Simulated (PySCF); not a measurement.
# C6H8O2S: a tour of settings, part 2 of 2

PySCF 2.14.0. Atoms count from 0. Earlier steps stand in the parts before.

**5. Spin-spin couplings: PBE0/MINI**

The job: settings as JSON, then the geometry in Å.

```
{"job": {"kind": "j", "xc": "PBE0", "basis": "MINI", "scf": {"conv": 1e-15, "max_cycle": 75}}, "charge": 0, "multiplicity": 1}
C      2.444030     0.490279    -0.630282
S      1.577454    -0.904518     0.150683
O      1.685330    -2.047431    -0.714534
O      2.043545    -1.029152     1.504973
C     -0.114173    -0.352503     0.175889
C     -0.786983     0.094565     1.245314
C     -2.169744     0.463476     0.822942
C     -2.163298     0.159344    -0.640105
C     -0.961719    -0.315352    -0.995390
H      3.482474     0.209591    -0.753653
H      1.985179     0.678243    -1.592057
H      2.354799     1.346133     0.025641
H     -0.413976     0.168485     2.248366
H     -2.392381     1.512792     1.025679
H     -2.919191    -0.126952     1.353451
H     -3.018765     0.309199    -1.271872
H     -0.639581    -0.644170    -1.964956
```

With the program's defaults for keys left out, this is: PBE0/MINI indirect spin-spin coupling, non-relativistic, gas phase.

Log:

```text
final grid: 144392 points
cycle   1  E = -775.8147740654  dE =  2.796e+00  |g| = 9.018e-01  |ddm| = 6.765e+00
cycle   2  E = -772.6805734195  dE =  3.134e+00  |g| = 2.757e+00  |ddm| = 7.233e+00
cycle   3  E = -776.0588118183  dE = -3.378e+00  |g| = 4.359e-01  |ddm| = 6.194e+00
cycle   4  E = -776.1399550236  dE = -8.114e-02  |g| = 1.024e-01  |ddm| = 9.278e-01
cycle   5  E = -776.1420105403  dE = -2.056e-03  |g| = 8.955e-02  |ddm| = 3.278e-01
cycle   6  E = -776.1446171117  dE = -2.607e-03  |g| = 1.912e-02  |ddm| = 1.637e-01
cycle   7  E = -776.1447027338  dE = -8.562e-05  |g| = 1.048e-02  |ddm| = 4.898e-02
cycle   8  E = -776.1447383634  dE = -3.563e-05  |g| = 1.972e-03  |ddm| = 2.135e-02
cycle   9  E = -776.1447399424  dE = -1.579e-06  |g| = 5.289e-04  |ddm| = 4.956e-03
cycle  10  E = -776.1447400353  dE = -9.289e-08  |g| = 2.165e-04  |ddm| = 1.366e-03
[... 55 cycles left out ...]
cycle  66  E = -776.1447400513  dE =  2.501e-12  |g| = 1.101e-10  |ddm| = 1.436e-10
cycle  67  E = -776.1447400513  dE = -2.501e-12  |g| = 6.634e-11  |ddm| = 1.667e-10
cycle  68  E = -776.1447400513  dE = -9.095e-13  |g| = 9.524e-11  |ddm| = 1.484e-10
cycle  69  E = -776.1447400513  dE =  3.865e-12  |g| = 1.271e-10  |ddm| = 1.012e-10
cycle  70  E = -776.1447400513  dE =  3.411e-12  |g| = 1.229e-10  |ddm| = 5.399e-11
cycle  71  E = -776.1447400513  dE = -5.002e-12  |g| = 8.628e-11  |ddm| = 8.384e-11
cycle  72  E = -776.1447400513  dE = -3.411e-12  |g| = 4.440e-11  |ddm| = 1.104e-10
cycle  73  E = -776.1447400513  dE =  2.956e-12  |g| = 4.960e-11  |ddm| = 1.025e-10
cycle  74  E = -776.1447400513  dE = -9.095e-13  |g| = 7.334e-11  |ddm| = 6.920e-11
cycle  75  E = -776.1447400513  dE =  4.093e-12  |g| = 7.831e-11  |ddm| = 3.348e-11
SCF not converged, last energy = -776.1447400513
```

Wall time 36 s (1 thread of Arm Neoverse N1, shared host).

Diagnosis: A threshold of 1e-15 Eh lies at the limit of double precision; the density is in effect converged (gradient 7.8e-11), but the test can't be met. Cure: loosen the threshold to one above the noise that the last cycles show. Numbers printed on the way are no properties of the molecule.

**6. Shielding tensors: wB97X-D/ANO-RCC-VDZP in benzene**

Settings changed since step 5:

```diff
@@ -1,2 +1,2 @@
-{"job": {"kind": "j", "xc": "PBE0", "basis": "MINI", "scf": {"conv": 1e-15, "max_cycle": 75}}, "charge": 0, "multiplicity": 1}
+{"job": {"kind": "nmr", "xc": "wB97X-D", "basis": "ANO-RCC-VDZP", "solvent": "benzene", "pop": true, "scf": {"conv": 1e-06}, "grid": 4}, "charge": 0, "multiplicity": 1}
 C      2.444030     0.490279    -0.630282
```

Method: GIAO wB97X-D/ANO-RCC-VDZP NMR shielding, non-relativistic, IEF-PCM benzene.

Log:

```text
final grid: 382528 points
cycle   1  E = -781.4825084350  dE =  2.536e+00  |g| = 1.126e+00  |ddm| = 6.048e+00
cycle   2  E = -781.2318125595  dE =  2.507e-01  |g| = 1.673e+00  |ddm| = 2.009e+00
cycle   3  E = -781.7463685519  dE = -5.146e-01  |g| = 8.145e-02  |ddm| = 1.176e+00
cycle   4  E = -781.7476175316  dE = -1.249e-03  |g| = 5.142e-02  |ddm| = 1.462e-01
cycle   5  E = -781.7482649350  dE = -6.474e-04  |g| = 1.014e-02  |ddm| = 4.875e-02
cycle   6  E = -781.7482911381  dE = -2.620e-05  |g| = 3.652e-03  |ddm| = 1.340e-02
cycle   7  E = -781.7482949761  dE = -3.838e-06  |g| = 9.442e-04  |ddm| = 4.710e-03
cycle   8  E = -781.7482952786  dE = -3.025e-07  |g| = 5.280e-04  |ddm| = 1.679e-03
converged SCF energy = -781.7482952786

GIAO shielding tensors (ppm)
atom      isotropic    diamagn.    paramagn.     s11        s22        s33       span
  0 C      143.112     246.177    -103.065    115.149    122.622    191.565     76.416
  1 S      267.609    1068.653    -801.043    123.925    261.890    417.013    293.087
  2 O      139.385     393.464    -254.079     85.922    115.139    217.096    131.174
  3 O      148.712     394.073    -245.361     93.434    126.272    226.429    132.995
  4 C       35.328     259.456    -224.128    -47.626     53.638     99.972    147.598
  5 C       41.914     253.483    -211.569    -54.328     18.469    161.602    215.930
  6 C      148.248     247.863     -99.615    136.533    148.295    159.916     23.383
  7 C       49.910     251.442    -201.532    -52.397     41.211    160.914    213.311
  8 C       59.125     253.408    -194.284    -43.204     67.325    153.253    196.457
  9 H       29.139      27.074       2.065     26.878     27.056     33.483      6.606
 10 H       29.245      32.334      -3.089     25.946     28.922     32.867      6.921
 11 H       29.504      32.040      -2.536     26.659     28.401     33.453      6.794
 12 H       24.292      34.932     -10.640     22.252     22.904     27.720      5.468
 13 H       28.548      30.477      -1.929     23.909     26.864     34.870     10.961
 14 H       28.526      28.947      -0.421     23.628     26.782     35.169     11.541
 15 H       24.788      31.408      -6.620     23.616     24.459     26.290      2.674
 16 H       24.797      34.271      -9.475     22.912     23.363     28.115      5.203
```

It took 3.4 min on 1 thread of Arm Neoverse N1, shared host; peak memory 1.1 GiB.

Key values: σ C4 35.3, C5 41.9, C7 49.9, C8 59.1, H12 24.29, H15 24.79 ppm.

**7. Run by run: NMR shifts**

Isotropic shieldings (ppm) of some atoms, chosen among heavy atoms and hydrogens apart, means over like atoms, with basis size and wall time:

| run | C7 | C8 | C6 | H12 | H9 | S1 | O2 | functions | time |
| --- | --- | --- | --- | --- | --- | --- | --- | --- | --- |
| PBE0/pcSseg-1 | 43.0 | 49.6 | 140.9 | 24.53 | 29.09 | 220 | 128.3 | 200 | 75 s |
| wB97X-D/ANO-RCC-VDZP in benzene | 49.9 | 59.1 | 148.2 | 24.29 | 29.30 | 268 | 144.0 | 170 | 3.4 min |

**8. What came out**

What follows sums up all 2 parts.

| quantity | value |
| --- | --- |
| 13C shifts against TMS (PBE0/pcSseg-1) | 158.1, 148.9, 143.9, 137.3, 50.1, 46.0 ppm |
| 1H shifts against TMS (PBE0/pcSseg-1, means over atoms taken as alike) | 7.18, 6.87, 6.83, 3.32, 2.62 ppm |
| 33S shifts against CS2 (PBE0/pcSseg-1) | 283 ppm |
| 17O shifts against H2O (PBE0/pcSseg-1, means over atoms taken as alike) | 207.7 ppm |
| surface potential, least and greatest | -1.85 V and 1.26 V |
| lowest singlet (PBE0/def2-SVPD) | 5.05 eV (246 nm), f = 0.056 |
| lowest triplet | 3.05 eV |
| largest coupling of the table (revPBE/ANO-RCC-VDZP) | 1J(C,H) C5–H12, 160.5 Hz |
| range of the shielding of S1 | 220 to 268 ppm |
| property runs in this session | 5, of which 1 failed and 0 gave unsound results |

Single values in the summary come from the first run of each kind that ended normally (PBE0/pcSseg-1; PBE0/def2-SVPD; revPBE/ANO-RCC-VDZP), which need not be the best level. At PBE0/pcSseg-1: Shielding is most anisotropic at S1 (span 341 ppm, paramagnetic term -830 ppm). At PBE0/pcSseg-1, counted by nearest atom on the grid, the HOMO lies on C5, C7 about 27 % each; C8 17 %, the LUMO on C5 27 %; C4, C7 about 16 % each. The lowest singlet, at 5.05 eV, is HOMO→LUMO 0.98 and is bright. The lowest triplet lies 1.99 eV below the lowest singlet (triplets in Tamm-Dancoff, singlets in full TDDFT). Of the pairs tabulated at revPBE/ANO-RCC-VDZP, C5–H12 couples most strongly (160.5 Hz; Fermi contact 159.8 Hz). Couplings across rotatable bonds belong to this one conformer; where others are populated, the observed values are averages. Across the 2 runs the shielding of S1 moves most, between 220 (PBE0/pcSseg-1) and 268 ppm (wB97X-D/ANO-RCC-VDZP in benzene). Couplings from bases without tight functions are rough.
